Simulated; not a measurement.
# P3C: what a guessed cell relaxes into, part 2 of 3

Where does this trial cell of P3C go when cell and atoms are let free?

DFT PBE, scalar-relativistic, plane waves, PAW.

**4. A loose first relaxation**

Input file input.yaml:

```yaml
crystal:
  lattice:
    - [4.17699174, 0.0, 0.0]
    - [0.0, 4.17699174, 0.0]
    - [0.0, 0.0, 4.17699174]
  atoms:
    - { symbol: P, position: [0.0, 0.5, 0.5] }
    - { symbol: P, position: [0.5, 0.0, 0.5] }
    - { symbol: P, position: [0.5, 0.5, 0.0] }
    - { symbol: C, position: [0.0, 0.0, 0.0] }
basis:
  ecutwfc: 420
kpoints:
  mp_grid: { grid: [4, 4, 4] }
hamiltonian:
  xc: pbe
scf:
  occupations: { method: gaussian, width: 0.1 }
  lower_state_search: "off"
output:
  forces: true
  stress: true
  eigenvalues: true
relax:
  adjacent_minimum: "off"
  f_tol: 0.04
  max_steps: 70
  cell: { stress_tol: 0.4 }
```

Started as:

```bash
dft run input.yaml --threads 1 --pin off --max-ram 2560MiB --backend cpu --events-out ev --progress --plain --runs-dir out
```

Log:

```text
Warning: RAYON_NUM_THREADS=1 ignored (pool sized by the plan → 1); use --threads N
Engine: dft, x86_64-unknown-linux-gnu
Pseudopotentials: kind: paw
Pseudopotential: P, paw, valence charge 5, recommended cutoff 420 eV (normal), P.paw
Pseudopotential: C, paw, valence charge 4, recommended cutoff 420 eV (normal), C.paw
Functional definition: PBE
  parameter kappa = 0.804
  parameter beta = 0.06672455060314922
  exchange = pbe_x(kappa = kappa, mu = beta*pi^2/3)
  correlation = pbe_c(beta = beta)
Crystal: 4 atoms, lattice volume = 72.877 Å³
Basis set: ecut = 420 eV, 1365 PW (Γ), exchange–correlation on 60×60×60 points (8 copies of the dense FFT grid, shifted against one another)
Bands: 14, of which v1, the nominal top of the filled ones, is band 10 counted from 1 (9 counted from 0)
Symmetry: 48 space group operations
Space group: Pm-3m (ITA 221), of the structure as read, at distance tolerance 4.2e-5 Å
k-points: 10 of 64
Non-local potential: P, projectors of the file, l = 0: 2, l = 1: 2, l = 2: 2
Non-local potential: C, projectors of the file, l = 0: 2, l = 1: 2, l = 2: 1
PAW form: soft (Blöchl's): semilocal exchange-correlation on the pseudo side does not see the compensation charge
PAW one-centre angular grid: P, 110 points (default); XC on 64 Gauss nodes
PAW one-centre angular grid: C, 110 points (default); XC on 64 Gauss nodes
Initial density: superposition of atomic densities (neutral atoms: chi_scale 0, normalization atom), corrected by the library's trained network
Initial wavefunctions: pseudopotential atomic-orbital guess
Functional: x = pbe(κ = 0.804, μ = 0.2195149727645171), c = pbe(β = 0.06672455060314922)
SCF iter   1: F=—  HF=-2508.952134 eV  |F-HF|=—  |Δ(HF+E_count)|=         —  Δρ=3.37e-3  dr2=1.57e-2  ethr=1.77e-3  ⟨swp⟩=7.7  Hψ=900  notcnv=0
preconditioner: auto → Resta (q_TF=auto, 2.181 Å⁻¹)  ε∞=8.9  [insulator: Δε(μ)=0.124 eV  Ē_g=6.762 eV  σ=0.100 eV  W_gap=0.51  n_scr=18 (ndim 8)  ℏωp=19.0 eV  f_vac=0.000  D(μ)=4.17/eV (n_scr^D=32)  ε∞_Penn≈8.9]
SCF iter   2: F=—  HF=-2508.950327 eV  |F-HF|=—  |Δ(HF+E_count)|=   1.81e-3  Δρ=1.62e-3  dr2=3.36e-3  ethr=8.26e-5  ⟨swp⟩=1.7  Hψ=263  notcnv=0  defer=2
SCF iter   3: F=—  HF=-2508.950396 eV  |F-HF|=—  |Δ(HF+E_count)|=   6.91e-5  Δρ=1.80e-4  dr2=1.09e-5  ethr=1.77e-5  ⟨swp⟩=1.6  Hψ=156  notcnv=0  defer=2
SCF iter   4: F=—  HF=-2508.950427 eV  |F-HF|=—  |Δ(HF+E_count)|=   3.03e-5  Δρ=3.30e-5  dr2=7.98e-7  ethr=5.71e-8  ⟨swp⟩=2.5  Hψ=237  notcnv=0  defer=2
iter 5 did not close the SCF: its close was put off for the readings that it lacked (scf_convergence_deferred on its scf_iter line)
SCF iter   5: F=-2508.950427 eV  HF=-2508.950427 eV  |F-HF|=5.43e-10  |Δ(HF+E_count)|=   4.07e-7  Δρ=6.23e-6  dr2=3.38e-8  ethr=4.20e-9  ⟨swp⟩=2.2  Hψ=220  notcnv=0  defer=2
SCF iter   6: F=-2508.950427 eV  HF=-2508.950427 eV  |F-HF|=2.62e-10  |Δ(HF+E_count)|=   7.61e-9  Δρ=8.73e-7  dr2=7.05e-10  ethr=1.78e-10  ⟨swp⟩=5.7  Hψ=784  notcnv=0
SCF 1 converged in 6 iterations: F = -2508.950427 eV  dr2 = 7.05e-10
relax step   1: F+E_penalty+E_count = -2508.95042724 eV  Δ(F+E_penalty+E_count) = +0.000e0 eV  max|allowed force component| = 2.473e-30 eV/Å  Δτ_max = 0.0000 Å  P = -17.652 GPa  Ω = 72.877 Å³  (6 SCF iters, dr2 threshold 1.00e-7 eV, accepted)
Crystal: 4 atoms, lattice volume = 62.730 Å³
Basis set: ecut = 420 eV, 1237 PW (Γ), exchange–correlation on 60×60×60 points (8 copies of the dense FFT grid, shifted against one another)
Initial density: handed on by an earlier stage of this run
Initial wavefunctions: those handed on with the density
iter 1 solved again at ethr=1.63e-4 eV; its pass at ethr=3.10e-3 eV (dr2=3.10e-2 eV) is discarded
SCF iter   1: F=—  HF=-2509.978085 eV  |F-HF|=—  |Δ(HF+E_count)|=         —  Δρ=5.06e-3  dr2=3.11e-2  ethr=1.63e-4  ⟨swp⟩=1.4  Hψ=1150  notcnv=0
preconditioner: auto → none  [insulator: Δε(μ)=0.130 eV  Ē_g=7.445 eV  σ=0.100 eV  W_gap=0.57  n_scr=6 (ndim 8)  ℏωp=20.4 eV  f_vac=0.000  D(μ)=5.30/eV (n_scr^D=80)  ε∞_Penn≈8.5]
SCF iter   2: F=—  HF=-2509.975324 eV  |F-HF|=—  |Δ(HF+E_count)|=   2.76e-3  Δρ=2.18e-3  dr2=5.08e-3  ethr=1.63e-4  ⟨swp⟩=1.2  Hψ=142  notcnv=0
SCF iter   3: F=—  HF=-2509.974927 eV  |F-HF|=—  |Δ(HF+E_count)|=   3.98e-4  Δρ=2.11e-4  dr2=1.76e-5  ethr=2.67e-5  ⟨swp⟩=1.7  Hψ=166  notcnv=0
SCF iter   4: F=—  HF=-2509.974941 eV  |F-HF|=—  |Δ(HF+E_count)|=   1.40e-5  Δρ=2.18e-5  dr2=2.36e-7  ethr=9.28e-8  ⟨swp⟩=2.3  Hψ=223  notcnv=0
iter 5 did not close the SCF: its close was put off for the readings that it lacked (scf_convergence_deferred on its scf_iter line)
SCF iter   5: F=-2509.974941 eV  HF=-2509.974941 eV  |F-HF|=8.43e-9  |Δ(HF+E_count)|=   1.77e-7  Δρ=5.54e-6  dr2=1.32e-8  ethr=1.24e-9  ⟨swp⟩=2.0  Hψ=233  notcnv=0
SCF iter   6: F=-2509.974941 eV  HF=-2509.974941 eV  |F-HF|=8.32e-11  |Δ(HF+E_count)|=   1.16e-8  Δρ=9.10e-7  dr2=5.08e-10  ethr=6.94e-11  ⟨swp⟩=3.4  Hψ=643  notcnv=0
SCF 2 converged in 6 iterations: F = -2509.974941 eV  dr2 = 5.08e-10
relax step   2: F+E_penalty+E_count = -2509.97494081 eV  Δ(F+E_penalty+E_count) = -1.025e0 eV  max|allowed force component| = 5.341e-31 eV/Å  Δτ_max = 0.0000 Å  P = -14.313 GPa  Ω = 62.730 Å³  energy of the carried Pulay correction = +5.124e-3 eV  (6 SCF iters, dr2 threshold 4.00e-7 eV, accepted)
Crystal: 4 atoms, lattice volume = 53.571 Å³
Basis set: ecut = 420 eV, 1021 PW (Γ), exchange–correlation on 60×60×60 points (8 copies of the dense FFT grid, shifted against one another)
iter 1 solved again at ethr=1.65e-4 eV; its pass at ethr=3.10e-3 eV (dr2=3.13e-2 eV) is discarded
SCF iter   1: F=—  HF=-2510.591938 eV  |F-HF|=—  |Δ(HF+E_count)|=         —  Δρ=6.07e-3  dr2=3.15e-2  ethr=1.65e-4  ⟨swp⟩=1.1  Hψ=1061  notcnv=0
preconditioner: auto → none  [insulator: Δε(μ)=0.271 eV  Ē_g=8.192 eV  σ=0.100 eV  W_gap=0.54  n_scr=6 (ndim 8)  ℏωp=22.1 eV  f_vac=0.000  D(μ)=4.68/eV (n_scr^D=56)  ε∞_Penn≈8.3]
SCF iter   2: F=—  HF=-2510.588237 eV  |F-HF|=—  |Δ(HF+E_count)|=   3.70e-3  Δρ=2.44e-3  dr2=4.74e-3  ethr=1.65e-4  ⟨swp⟩=1.1  Hψ=141  notcnv=0
SCF iter   3: F=—  HF=-2510.587661 eV  |F-HF|=—  |Δ(HF+E_count)|=   5.76e-4  Δρ=2.47e-4  dr2=2.90e-5  ethr=2.49e-5  ⟨swp⟩=1.6  Hψ=147  notcnv=0
SCF iter   4: F=—  HF=-2510.587670 eV  |F-HF|=—  |Δ(HF+E_count)|=   8.91e-6  Δρ=2.63e-5  dr2=2.67e-7  ethr=1.53e-7  ⟨swp⟩=2.2  Hψ=203  notcnv=0
iter 5 did not close the SCF: its close was put off for the readings that it lacked (scf_convergence_deferred on its scf_iter line)
SCF iter   5: F=-2510.587670 eV  HF=-2510.587670 eV  |F-HF|=1.55e-9  |Δ(HF+E_count)|=   1.69e-7  Δρ=1.69e-6  dr2=2.42e-9  ethr=1.40e-9  ⟨swp⟩=2.2  Hψ=205  notcnv=0
SCF iter   6: F=-2510.587670 eV  HF=-2510.587670 eV  |F-HF|=3.91e-11  |Δ(HF+E_count)|=  1.11e-10  Δρ=3.44e-7  dr2=7.88e-11  ethr=1.27e-11  ⟨swp⟩=2.1  Hψ=561  notcnv=0
SCF 3 converged in 6 iterations: F = -2510.587670 eV  dr2 = 7.88e-11
relax step   3: F+E_penalty+E_count = -2510.58766978 eV  Δ(F+E_penalty+E_count) = -6.127e-1 eV  max|allowed force component| = 2.892e-30 eV/Å  Δτ_max = 0.0000 Å  P = -5.346 GPa  Ω = 53.571 Å³  energy of the carried Pulay correction = +1.046e-2 eV  (6 SCF iters, dr2 threshold 4.00e-7 eV, accepted)
Crystal: 4 atoms, lattice volume = 49.293 Å³
Basis set: ecut = 420 eV, 949 PW (Γ), exchange–correlation on 60×60×60 points (8 copies of the dense FFT grid, shifted against one another)
iter 1 solved again at ethr=1.44e-4 eV; its pass at ethr=3.10e-3 eV (dr2=2.74e-2 eV) is discarded
SCF iter   1: F=—  HF=-2510.634895 eV  |F-HF|=—  |Δ(HF+E_count)|=         —  Δρ=6.18e-3  dr2=2.81e-2  ethr=1.44e-4  ⟨swp⟩=1.0  Hψ=1003  notcnv=0
preconditioner: auto → none  [insulator: Δε(μ)=0.147 eV  Ē_g=8.717 eV  σ=0.100 eV  W_gap=0.69  n_scr=6 (ndim 8)  ℏωp=23.1 eV  f_vac=0.000  D(μ)=2.49/eV (n_scr^D=26)  ε∞_Penn≈8.0]
SCF iter   2: F=—  HF=-2510.629897 eV  |F-HF|=—  |Δ(HF+E_count)|=   5.00e-3  Δρ=2.12e-3  dr2=3.33e-3  ethr=1.44e-4  ⟨swp⟩=1.4  Hψ=144  notcnv=0
SCF iter   3: F=—  HF=-2510.629323 eV  |F-HF|=—  |Δ(HF+E_count)|=   5.73e-4  Δρ=2.09e-4  dr2=1.01e-5  ethr=1.75e-5  ⟨swp⟩=1.7  Hψ=155  notcnv=0
SCF iter   4: F=—  HF=-2510.629336 eV  |F-HF|=—  |Δ(HF+E_count)|=   1.29e-5  Δρ=3.73e-5  dr2=7.92e-7  ethr=5.34e-8  ⟨swp⟩=2.3  Hψ=230  notcnv=0
iter 5 did not close the SCF: its close was put off for the readings that it lacked (scf_convergence_deferred on its scf_iter line)
SCF iter   5: F=-2510.629336 eV  HF=-2510.629336 eV  |F-HF|=3.29e-9  |Δ(HF+E_count)|=   1.90e-9  Δρ=4.92e-6  dr2=4.48e-9  ethr=4.17e-9  ⟨swp⟩=2.5  Hψ=235  notcnv=0
SCF iter   6: F=-2510.629336 eV  HF=-2510.629336 eV  |F-HF|=6.68e-11  |Δ(HF+E_count)|=   4.14e-9  Δρ=7.80e-7  dr2=1.40e-10  ethr=2.36e-11  ⟨swp⟩=1.3  Hψ=421  notcnv=0
SCF 4 converged in 6 iterations: F = -2510.629336 eV  dr2 = 1.40e-10
relax step   4: F+E_penalty+E_count = -2510.62933616 eV  Δ(F+E_penalty+E_count) = -4.167e-2 eV  max|allowed force component| = 8.940e-30 eV/Å  Δτ_max = 0.0000 Å  P = +3.123 GPa  Ω = 49.293 Å³  energy of the carried Pulay correction = +1.323e-2 eV  (6 SCF iters, dr2 threshold 4.00e-7 eV, accepted)
Crystal: 4 atoms, lattice volume = 50.614 Å³
iter 1 solved again at ethr=1.72e-5 eV; its pass at ethr=3.10e-3 eV (dr2=3.26e-3 eV) is discarded
SCF iter   1: F=—  HF=-2510.641797 eV  |F-HF|=—  |Δ(HF+E_count)|=         —  Δρ=2.06e-3  dr2=3.22e-3  ethr=1.72e-5  ⟨swp⟩=1.0  Hψ=948  notcnv=0
preconditioner: auto → none  [metal: Δε(μ)=0.054 eV  Ē_g=8.573 eV  σ=0.100 eV  W_gap=0.29  n_scr=6 (ndim 8)  ℏωp=22.8 eV  f_vac=0.000  D(μ)=3.92/eV (n_scr^D=32)]
SCF iter   2: F=—  HF=-2510.641265 eV  |F-HF|=—  |Δ(HF+E_count)|=   5.31e-4  Δρ=7.46e-4  dr2=4.34e-4  ethr=1.70e-5  ⟨swp⟩=1.3  Hψ=143  notcnv=0
SCF iter   3: F=—  HF=-2510.641193 eV  |F-HF|=—  |Δ(HF+E_count)|=   7.20e-5  Δρ=6.69e-5  dr2=1.08e-6  ethr=2.28e-6  ⟨swp⟩=1.7  Hψ=152  notcnv=0
SCF iter   4: F=—  HF=-2510.641197 eV  |F-HF|=—  |Δ(HF+E_count)|=   3.38e-6  Δρ=1.63e-5  dr2=7.37e-8  ethr=5.66e-9  ⟨swp⟩=2.3  Hψ=225  notcnv=0
iter 5 did not close the SCF: its close was put off for the readings that it lacked (scf_convergence_deferred on its scf_iter line)
SCF iter   5: F=-2510.641197 eV  HF=-2510.641197 eV  |F-HF|=3.41e-10  |Δ(HF+E_count)|=   4.66e-8  Δρ=1.60e-6  dr2=6.48e-10  ethr=3.88e-10  ⟨swp⟩=2.6  Hψ=236  notcnv=0
SCF iter   6: F=-2510.641197 eV  HF=-2510.641197 eV  |F-HF|=1.82e-12  |Δ(HF+E_count)|=  5.73e-10  Δρ=1.90e-7  dr2=1.40e-11  ethr=3.41e-12  ⟨swp⟩=1.0  Hψ=403  notcnv=0
SCF 5 converged in 6 iterations: F = -2510.641197 eV  dr2 = 1.40e-11
relax step   5: F+E_penalty+E_count = -2510.64119678 eV  Δ(F+E_penalty+E_count) = -1.186e-2 eV  max|allowed force component| = 1.167e-30 eV/Å  Δτ_max = 0.0000 Å  P = +0.048 GPa  Ω = 50.614 Å³  energy of the carried Pulay correction = +1.235e-2 eV  (6 SCF iters, dr2 threshold 4.00e-7 eV, accepted)
Basis set: ecut = 420 eV, 1021 PW (Γ), exchange–correlation on 50×50×50 points (8 copies of the dense FFT grid, shifted against one another)
Initial wavefunctions: pseudopotential atomic-orbital guess (no wavefunctions were taken with the density)
iter 1 solved again at ethr=8.99e-8 eV; its pass at ethr=3.10e-3 eV (dr2=1.71e-5 eV) is discarded
SCF iter   1: F=—  HF=-2510.638026 eV  |F-HF|=—  |Δ(HF+E_count)|=         —  Δρ=2.79e-4  dr2=7.84e-6  ethr=8.99e-8  ⟨swp⟩=3.0  Hψ=1292  notcnv=0
preconditioner: auto → none  [metal: Δε(μ)=0.065 eV  Ē_g=8.570 eV  σ=0.100 eV  W_gap=0.35  n_scr=6 (ndim 8)  ℏωp=22.8 eV  f_vac=0.000  D(μ)=3.80/eV (n_scr^D=32)]
SCF iter   2: F=—  HF=-2510.638086 eV  |F-HF|=—  |Δ(HF+E_count)|=   5.94e-5  Δρ=1.37e-4  dr2=1.23e-6  ethr=4.13e-8  ⟨swp⟩=2.2  Hψ=176  notcnv=0
SCF iter   3: F=—  HF=-2510.638088 eV  |F-HF|=—  |Δ(HF+E_count)|=   2.31e-6  Δρ=1.67e-5  dr2=2.12e-8  ethr=6.47e-9  ⟨swp⟩=2.2  Hψ=216  notcnv=0
iter 4 did not close the SCF: its close was put off for the readings that it lacked (scf_convergence_deferred on its scf_iter line)
SCF iter   4: F=-2510.638088 eV  HF=-2510.638088 eV  |F-HF|=1.57e-10  |Δ(HF+E_count)|=   8.97e-8  Δρ=9.48e-7  dr2=4.07e-10  ethr=1.12e-10  ⟨swp⟩=2.1  Hψ=216  notcnv=0
iter 5 did not close the SCF: its close was put off for the readings that it lacked (scf_convergence_deferred on its scf_iter line)
SCF iter   5: F=-2510.638088 eV  HF=-2510.638088 eV  |F-HF|=4.55e-12  |Δ(HF+E_count)|=  7.82e-11  Δρ=2.32e-7  dr2=1.22e-11  ethr=2.14e-12  ⟨swp⟩=2.0  Hψ=226  notcnv=0
SCF iter   6: F=-2510.638088 eV  HF=-2510.638088 eV  |F-HF|=0.00e0  |Δ(HF+E_count)|=  6.37e-12  Δρ=3.49e-8  dr2=3.72e-13  ethr=1.00e-12  ⟨swp⟩=1.6  Hψ=340  notcnv=0
SCF 6 converged in 6 iterations: F = -2510.638088 eV  dr2 = 3.72e-13
relax step   6: F+E_penalty+E_count = -2510.63808798 eV  Δ(F+E_penalty+E_count) = +3.109e-3 eV  max|allowed force component| = 1.003e-30 eV/Å  Δτ_max = 0.0000 Å  P = -0.043 GPa  Ω = 50.614 Å³  stress off target by 4.32e-2 GPa  SCF on the basis re-selected at this cell (its energy is not comparable with the rows above)  (6 SCF iters)
basis re-selected at this cell: Δ(F+E_penalty+E_count) = +3.109e-3 eV, ΔP = -0.091 GPa vs the last step (what re-selecting the basis moved, of the pressure what is left beyond the Pulay correction that the steps carried, after the strain that the cell walked since its last selection, with what the two solves' SCF thresholds leave and, on support functions, any second-order correction that the steps lacked; it is no measure of the basis error at this ecutwfc). The dense FFT grid was sized anew with the basis: this SCF ran on 25×25×25 points, the steps before it on 30×30×30, so part of this shift can come from that change (see relax.cell in the input reference). This SCF's stress stands 4.32e-2 GPa from its target on what of the cell is left free (relax.cell.stress_tol is 4.00e-1 GPa) and its largest allowed force component is 1.00e-30 eV/Å (relax.f_tol is 4.00e-2 eV/Å): within both
SCF converged after 6 iterations
Free energy (F): -2510.638088 eV
Harris-Foulkes:  -2510.638088 eV  (|F-HF|=0.00e0)
Internal energy: -2510.619114 eV  (E = F + TS)
E sigma→0 (E₀):  -2510.628601 eV
Entropy (-TS):   -0.018974 eV (-4.744 meV/atom)
Fermi energy:    11.100505 eV
--- Per-component energies (eV) ---
  E_band       = 85.960006
  E_kinetic    = 286.320484
  E_local      = -101.252141  (includes V_loc(G=0)·N_el)
  E_nonlocal   = 129.043272
  E_hartree    = 18.403885
  E_xc         = -229.701254
  E_vxc        = -238.577708  (∫ρ·V_xc dr)
  E_paw        = -1804.754965  (= ΣΔE_a)
  E_vpaw       = -26.381685  (= ΣTr[D̂ρ^β])
  E_aug_tail   = 0.000012  (compensation charges beyond the density's cutoff)
  E_ewald      = -808.678408
  E_smearing   = -0.018974  (= −TS)
  E_closure    = 0.000000  (closes the sum)
  Σ components = -2510.638088   (vs F -2510.638088, Δ=0.00e0)
--- Forces (eV/Å), atoms counted from 1 ---
  atom   1  P      0.00000000     0.00000000    -0.00000000
  atom   2  P      0.00000000    -0.00000000     0.00000000
  atom   3  P      0.00000000    -0.00000000    -0.00000000
  atom   4  C      0.00000000    -0.00000000     0.00000000
  max |Σ_I F_I| component: 1.51e-30 eV/Å
--- Stress (GPa, compression-positive) ---
       -0.043210       0.000000       0.000000
        0.000000      -0.043210       0.000000
       -0.000000       0.000000      -0.043210
  P = ⅓ Tr σ = -0.0432 GPa (-0.432 kbar)
--- Band table (eV; the first three rows and the last of 10) ---
  k-point 0: bands = ["-5.6890", "3.2205", "3.8869", "3.8869", "4.4593", "4.4593", "4.4593", "11.7347", "11.7347", "11.7347", "12.6399", "12.6399", "12.6399", "15.4142"]
  k-point 1: bands = ["-5.0672", "-0.0787", "3.7453", "4.2587", "5.0583", "5.0583", "8.9114", "9.7035", "9.7035", "9.9885", "10.7804", "12.6889", "12.6889", "16.4244"]
  k-point 2: bands = ["-3.5175", "-2.8137", "4.1848", "4.7538", "6.5732", "6.5732", "7.1635", "7.1635", "8.5952", "9.3530", "13.3665", "13.6325", "13.6325", "13.7786"]
  k-point 9: bands = ["0.6276", "0.6276", "0.6276", "1.2487", "2.0447", "3.3639", "3.3639", "3.3639", "14.6859", "14.6859", "14.6859", "16.9980", "16.9980", "17.5127"]
--- Relaxed structure (5 steps of the walk, 5 accepted, 1 SCFs on fresh bases) ---
  F+E_penalty+E_count = -2510.63808798 eV   max|allowed force component| = 1.003e-30 eV/Å   (the final SCF, on the basis selected at the relaxed cell)
  cell:  # Å, volume = 50.6142 Å³
    - [3.699054517872829, 2.969141997596988e-33, -1.5407439555097887e-33]
    - [2.969141997596988e-33, 3.699054517872829, -2.5679065925163143e-34]
    - [-1.2839532962581571e-33, 0.0, 3.699054517872829]
  atoms:
    - { symbol: P, position: [1.6630121347736502e-35, 0.5, 0.5] }
    - { symbol: P, position: [0.5, -2.16131540981277e-36, 0.5] }
    - { symbol: P, position: [0.5, 0.5, 5.523361602846295e-36] }
    - { symbol: C, position: [2.9417904189127164e-36, -2.1613154098030326e-36, -3.121900036393634e-36] }
```

Wall time 8.3 s (1 thread of Intel Xeon at 2.70GHz, shared host); peak memory 0.33 GiB.

Relaxation path:

| step | energy from step 1 (eV/cell) | largest force component (eV/Å) | pressure (GPa) | volume (Å³) |
| --- | --- | --- | --- | --- |
| 1 | 0.0000 | 0.0000 | -17.65 | 72.88 |
| 2 | -1.0245 | 0.0000 | -14.31 | 62.73 |
| 3 | -1.6372 | 0.0000 | -5.35 | 53.57 |
| 4 | -1.6789 | 0.0000 | 3.12 | 49.29 |
| 5 | -1.6908 | 0.0000 | 0.05 | 50.61 |
| 6 | -1.6877 | 0.0000 | -0.04 | 50.61 |

Step 1 is the start. Step 6 repeats the geometry before it on a plane-wave basis chosen anew for that cell, so its energy need not be comparable with the rows above.

|  | before | after | change |
| --- | --- | --- | --- |
| a (Å) | 4.177 | 3.699 | -11.4 % |
| b (Å) | 4.177 | 3.699 | -11.4 % |
| c (Å) | 4.177 | 3.699 | -11.4 % |
| volume (Å³/atom) | 18.22 | 12.65 | -30.5 % |
| shortest distance (Å) | 2.954 | 2.616 | -11.4 % |
| space group (0.01 Å) | Pm-3m | Pm-3m | same |

The run keeps the 48 symmetry operations of the start, so it could not have lowered the symmetry.

**5. Another rough relaxation**

The end of the coarse run is made exact in the group found at a tolerance of 0.06 Å and reduced to its primitive cell.

Changes to input.yaml since step 4:

```diff
@@ -2,5 +2,5 @@
   lattice:
-    - [4.17699174, 0.0, 0.0]
-    - [0.0, 4.17699174, 0.0]
-    - [0.0, 0.0, 4.17699174]
+    - [3.6990545179, 0.0, 0.0]
+    - [0.0, 3.6990545179, 0.0]
+    - [0.0, 0.0, 3.6990545179]
   atoms:
@@ -13,3 +13,3 @@
 kpoints:
-  mp_grid: { grid: [4, 4, 4] }
+  mp_grid: { grid: [6, 6, 6] }
 hamiltonian:
```

Started as:

```bash
dft run input.yaml --threads 1 --pin off --max-ram 2560MiB --backend cpu --events-out ev --progress --plain --runs-dir out
```

Log, shortened:

```text
[...]
relax step   3: F+E_penalty+E_count = -2510.96052072 eV  Δ(F+E_penalty+E_count) = +8.375e-5 eV  max|allowed force component| = 2.925e-30 eV/Å  Δτ_max = 0.0000 Å  P = -0.128 GPa  Ω = 50.440 Å³  stress off target by 1.28e-1 GPa  SCF on the basis re-selected at this cell (its energy is not [...]
SCF converged after 7 iterations
Free energy (F): -2510.960521 eV
[...]
E sigma→0 (E₀):  -2510.955985 eV
[...]
    - [-5.0154425635084264e-37, 3.694817716298061, 0.0]
    - [-1.6049416203226965e-35, 0.0, 3.694817716298061]
  atoms:
    - { symbol: P, position: [-6.779357453693033e-38, 0.49999999999999994, 0.49999999999999994] }
    - { symbol: P, position: [0.49999999999999994, -7.203067294548811e-38, 0.49999999999999994] }
    - { symbol: P, position: [0.49999999999999994, 0.49999999999999994, -2.2032911724502223e-37] }
    - { symbol: C, position: [-6.779357453692999e-38, -4.2370984085581265e-39, 2.5422590451348747e-37] }
```

It took 4.8 s on 1 thread of Intel Xeon at 2.70GHz, shared host; peak memory 0.33 GiB.

**6. Spin check on a coarse mesh**

Input file input.yaml:

```yaml
crystal:
  lattice:
    - [3.6948177163, 0.0, 0.0]
    - [0.0, 3.6948177163, 0.0]
    - [0.0, 0.0, 3.6948177163]
  atoms:
    - { symbol: P, position: [0.0, 0.5, 0.5] }
    - { symbol: P, position: [0.5, 0.0, 0.5] }
    - { symbol: P, position: [0.5, 0.5, 0.0] }
    - { symbol: C, position: [0.0, 0.0, 0.0], spin: 1.0 }
basis:
  ecutwfc: 420
kpoints:
  mp_grid: { grid: [6, 6, 6] }
hamiltonian:
  xc: pbe
scf:
  occupations: { method: gaussian, width: 0.1 }
  lower_state_search: "off"
output:
  forces: true
  stress: true
  eigenvalues: true
  populations: true
magnetization:
  spin_polarized: true
```

Started as:

```bash
dft run input.yaml --threads 1 --pin off --max-ram 2560MiB --backend cpu --events-out ev --progress --plain --runs-dir out
```

Log, shortened:

```text
[...]
SCF converged after 17 iterations
Magnetization: -0.0000 μB (9.5000 up, 9.5000 down)
Absolute magnetization: 0.0000 μB (∫|ρ↑−ρ↓|, with the PAW one-centre terms)
Spin contamination: 0.0000 ħ² per cell (⟨S²⟩ above its minimum at these occupations)
[...]
--- Band table (eV; the first three rows and the last of 40) ---
  k-point 0 ↑: bands = ["-5.6655", "3.2909", "3.9350", "3.9350", "4.4965", "4.4965", "4.4965", "11.8093", "11.8093", "11.8093", "12.6804", "12.6804", "12.6804", "15.5250"]
[...]
--- Löwdin populations: 4 sites ---
  site symbol       q [e]    m [muB]
     0      P      4.6864     0.0000
     1      P      4.6864     0.0000
     2      P      4.6864     0.0000
     3      C      4.5510    -0.0000
  spilling = 0.020513 (of n_electrons = 19.000000)
```

It took 6.4 s on 1 thread of Intel Xeon at 2.70GHz, shared host; peak memory 0.32 GiB.

By site:

```csv
atom,Löwdin electrons
P1,4.69
P2,4.69
P3,4.69
C4,4.55
```

The Löwdin counts miss 0.39 of the 19 electrons, which the atomic orbitals do not span, so they are no charges.

The same cell is solved with trial moments on C. The largest site moment that stays is 0.00 μB and the cell's total 0.00 μB. The workflow keeps spin only above 0.25 μB on a site, so the next run goes without spin.

(Continued in part 3 of 3.)
